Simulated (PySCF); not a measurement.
# BrLi (SMILES [Li][Br]) at MP2/STO-3G

What is the vertical ionisation energy of BrLi at MP2/STO-3G? Input form: a Python script.

The results are computed with PySCF 2.14.0.

### 1 The molecule

The species is BrLi (2 atoms), typed as a singlet with charge 0. As SMILES, `[Li][Br]`. The shape is that of a PBE0-D4/def2-TZVP optimisation.

Bond lengths: Li1–Br2 2.172 Å.

### 2 A single-point energy at MP2/STO-3G

input.py reads:

```python
# [Li][Br]
from pyscf import gto, mp

molecule = gto.M(
    atom='''
Li    -1.720218     0.524777    -0.899699
Br     1.775776    -0.638538     0.907258
''',
    spin=0,
    basis='sto-3g',
    verbose=4,
    unit='bohr',
    max_memory=1860,
    charge=0,
)

myscf = molecule.RHF()
myscf.conv_tol = 1e-10
myscf.kernel()
if not myscf.converged:
    myscf = myscf.newton().run(myscf.mo_coeff, myscf.mo_occ)

pt = mp.MP2(myscf, frozen=9).run()
energy = pt.e_tot
print('E = %.10f Eh' % energy)
```

The run is started by

```console
$ OMP_NUM_THREADS=1 python input.py
```

Log:

```text
PySCF version 2.14.0

[INPUT] num. atoms = 2
[INPUT] num. electrons = 38
[INPUT] charge = 0
[INPUT] spin (= nelec alpha-beta = 2S) = 0
[INPUT] symmetry False subgroup None
[INPUT] Mole.unit = bohr
[INPUT] Symbol           X                Y                Z      unit          X                Y                Z       unit  Magmom
[INPUT]  1 Li    -0.910300163414   0.277700029215  -0.476100207488 AA   -1.720218000000   0.524777000000  -0.899699000000 Bohr   0.0
[INPUT]  2 Br     0.939700190899  -0.337899757906   0.480100258025 AA    1.775776000000  -0.638538000000   0.907258000000 Bohr   0.0

nuclear repulsion = 25.5866537291309
number of shells = 11
number of NR pGTOs = 69
number of NR cGTOs = 23
basis = sto-3g
ecp = {}

******** <class 'pyscf.scf.hf.RHF'> ********
method = RHF
initial guess = minao
damping factor = 0
level_shift factor = 0
DIIS = <class 'pyscf.scf.diis.CDIIS'>
diis_start_cycle = 1
diis_space = 8
diis_damp = 0
SCF conv_tol = 1e-10
SCF conv_tol_grad = None
SCF max_cycles = 50
direct_scf = True
direct_scf_tol = 1e-13
Set gradient conv threshold to 1e-05
Initial guess from minao.
init E= -2548.10540002547
  HOMO = -0.611440551180967  LUMO = -0.0886772219612487  gap/eV = 14.22511
cycle= 1 E= -2552.00586618573  delta_E= -3.9  |g|= 0.276  |ddm|= 1.33
  HOMO = -0.185361987206024  LUMO = 0.0309699892246306  gap/eV = 5.88669
cycle= 2 E= -2552.08257462319  delta_E= -0.0767  |g|= 0.0313  |ddm|= 1.11
  HOMO = -0.276743910165731  LUMO = 0.0727519934332632  gap/eV = 9.51027
cycle= 3 E= -2552.08330442869  delta_E= -0.00073  |g|= 0.00676  |ddm|= 0.0931
  HOMO = -0.277146126700749  LUMO = 0.0723493387746112  gap/eV = 9.51026
cycle= 4 E= -2552.08334051182  delta_E= -3.61e-05  |g|= 0.00112  |ddm|= 0.0231
  HOMO = -0.276467396655334  LUMO = 0.072160196393197  gap/eV = 9.48664
cycle= 5 E= -2552.08334221389  delta_E= -1.7e-06  |g|= 0.000336  |ddm|= 0.00472
  HOMO = -0.276425601335633  LUMO = 0.0721519006376149  gap/eV = 9.48528
cycle= 6 E= -2552.08334232219  delta_E= -1.08e-07  |g|= 2.35e-05  |ddm|= 0.00137
  HOMO = -0.276439055469615  LUMO = 0.0721601319671559  gap/eV = 9.48587
cycle= 7 E= -2552.08334232272  delta_E= -5.22e-10  |g|= 4.76e-06  |ddm|= 7.26e-05
  HOMO = -0.276436492339096  LUMO = 0.0721597260426166  gap/eV = 9.48579
cycle= 8 E= -2552.08334232276  delta_E= -4.09e-11  |g|= 1.58e-06  |ddm|= 2.81e-05
  HOMO = -0.276436736435485  LUMO = 0.0721598243514766  gap/eV = 9.48580
Extra cycle  E= -2552.08334232276  delta_E=    0  |g|= 6.65e-07  |ddm|= 5.61e-06
converged SCF energy = -2552.08334232276

******** <class 'pyscf.mp.mp2.RMP2'> ********
nocc = 10, nmo = 14
frozen orbitals 9
E(RMP2) = -2552.10020887567  E_corr = -0.0168665529143809
E(SCS-RMP2) = -2552.10011438236  E_corr = -0.0167720596049998
E_corr(same-spin) = -0.00400131218337375
E_corr(oppo-spin) = -0.0128652407310071
E = -2552.1002088757 Eh
```

Wall time 0.81 s (1 thread of Arm Neoverse V1, shared host); peak memory 0.12 GiB.

### 3 The doublet cation

geometry.xyz reads:

```xyz
2
BrLi
Li    -0.910300     0.277700    -0.476100
Br     0.939700    -0.337900     0.480100
```

calc.py reads:

```python
from pyscf import gto, scf, mp

mol = gto.M(
    atom='geometry.xyz',
    charge=1,
    max_memory=1860,
    basis='sto-3g',
    verbose=3,
    spin=1,
)

calc0 = scf.UHF(mol)
calc0.conv_tol = 1e-10
calc0.kernel()
if not calc0.converged:
    calc0 = calc0.newton().run(calc0.mo_coeff, calc0.mo_occ)

pt = mp.MP2(calc0, frozen=9).run()
energy = pt.e_tot
print('Final energy', energy)
```

The run is started by

```console
$ OMP_NUM_THREADS=1 python calc.py
```

Log:

```text
converged SCF energy = -2551.84272979676  <S^2> = 0.75127172  2S+1 = 2.0012713
E(UMP2) = -2551.84720491866  E_corr = -0.00447512190285296
E(SCS-UMP2) = -2551.84744803628  E_corr = -0.00471823952660655
Final energy -2551.847204918659
```

Wall time 0.83 s (1 thread of Arm Neoverse V1, shared host); peak memory 0.12 GiB.

### 4 Outcome

Level: MP2/STO-3G, 9 core orbitals frozen.

| quantity | value |
| --- | --- |
| singlet BrLi: total energy | -2552.10021 Eh |
| singlet BrLi: dipole moment (Hartree–Fock density) | 4.66 D |
| singlet BrLi: HOMO energy (Hartree–Fock orbitals) | -7.52 eV |
| singlet BrLi: LUMO energy (Hartree–Fock orbitals) | 1.96 eV |
| singlet BrLi: HOMO–LUMO gap (Hartree–Fock orbitals) | 9.49 eV |
| singlet BrLi: correlation energy (9 core orbitals frozen) | -16.9 mEh |
| doublet cation: total energy | -2551.84720 Eh |
| doublet cation: HOMO energy (Hartree–Fock orbitals) (highest over α and β) | -16.48 eV |
| doublet cation: LUMO energy (Hartree–Fock orbitals) (lowest over α and β) | -5.90 eV |
| doublet cation: correlation energy (9 core orbitals frozen) | -4.5 mEh |
| doublet cation: ⟨S²⟩ | 0.751 |
| vertical ionisation energy (to the doublet cation) | 6.885 eV |

What this shows: The vertical ionisation energy comes to 6.88 eV (159 kcal/mol).
